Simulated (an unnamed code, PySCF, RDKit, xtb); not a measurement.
# C5H8AlN: which of the isomers drawn lies lowest?

Which of a sample of isomers of C5H8AlN is the most stable in the gas at 298.15 K, and what are its properties? The sample is small against all isomers, and the most stable one of this formula need not be in it.

Plan: many cheap relaxations first (GFN2-xTB), then density-functional screening, relaxation at B3LYP/def2-SVP, vibrations (at GFN2-xTB) and a final energy. The numbers are computed, not measured.

1 further run of the same task is left out (set aside as unsound or not needed).

## 1. Candidates

Isomers were taken from a list of plausible structures; this is a sample, not all of them. That gives 10 candidates.

| label | SMILES | spin |
| --- | --- | --- |
| c099 | CC#[C][AlH2-][N+]#CC | singlet |
| c151 | C=C[C@@H]1CC#[N+][AlH2-]1 | singlet |
| c176 | C#[C][Al@H-]([NH3+])[C]#CC | singlet |
| c233 | [CH3][AlH][n]1cccc1 | singlet |
| c380 | [CH3][Al@@H-]1[CH]=CCC#[N+]1 | singlet |
| c386 | C=[C]1CC#[N+][Al@@H-]1[CH3] | singlet |
| c594 | C#[N+][AlH2-][C]#CCC | singlet |
| c733 | C#C[C@H](C)C#[N+][AlH3-] | singlet |
| c775 | C#[C][AlH2-][N+]#CCC | singlet |
| c927 | CC#CCC#[N+][AlH3-] | singlet |

Candidates are built by distance geometry, with a force field where one applies, in up to four conformers (letters a to d).

Q: Predict the outcome of this search (final energies at CCSD(T)/def2-SVP + MP2/def2-TZVPP - MP2/def2-SVP).

| quantity | value |
| --- | --- |
| lowest structure found | [CH3][AlH][n]1cccc1, singlet |
| next finalist | CC#[C][AlH2-][N+]#CC, singlet, 35.2 kcal/mol higher in G |
| share at equilibrium, among the finalists | 100.0 % |
| dipole moment (PBE0/def2-SVPD) | 1.96 D |
| HOMO energy (PBE0/def2-SVPD) | -6.07 eV |
| LUMO energy (PBE0/def2-SVPD) | -1.10 eV |
| HOMO–LUMO gap (PBE0/def2-SVPD) | 4.97 eV |
| lowest excitation (TD-PBE0/def2-SVPD) | 3.99 eV (f = 0.001) |
| strongest of the states computed, same level | 5.05 eV (f = 0.152) |
| lowest triplet excitation, same level, Tamm-Dancoff | 3.53 eV |
| vertical ionisation energy | 7.99 eV |
| vertical electron affinity | -0.29 eV (unbound: the value depends on the basis) |
| vertical triplet less singlet | +3.64 eV |

The search ends on `[CH3][AlH][n]1cccc1`. The margin of 35.2 kcal/mol over the next finalist is beyond the usual error of the last level; it says nothing of structures that weren't ranked. B3LYP/def2-SVP, HF/def2-SVP and MP2/def2-SVP already put its bonding pattern lowest among the structures in one piece. The search is not exhaustive (a finite list of starts, one conformer a finalist), so a lower isomer can't be ruled out. Only 10 drawn patterns were tried, so whole families of isomers are missing, and the result ranks this sample alone.
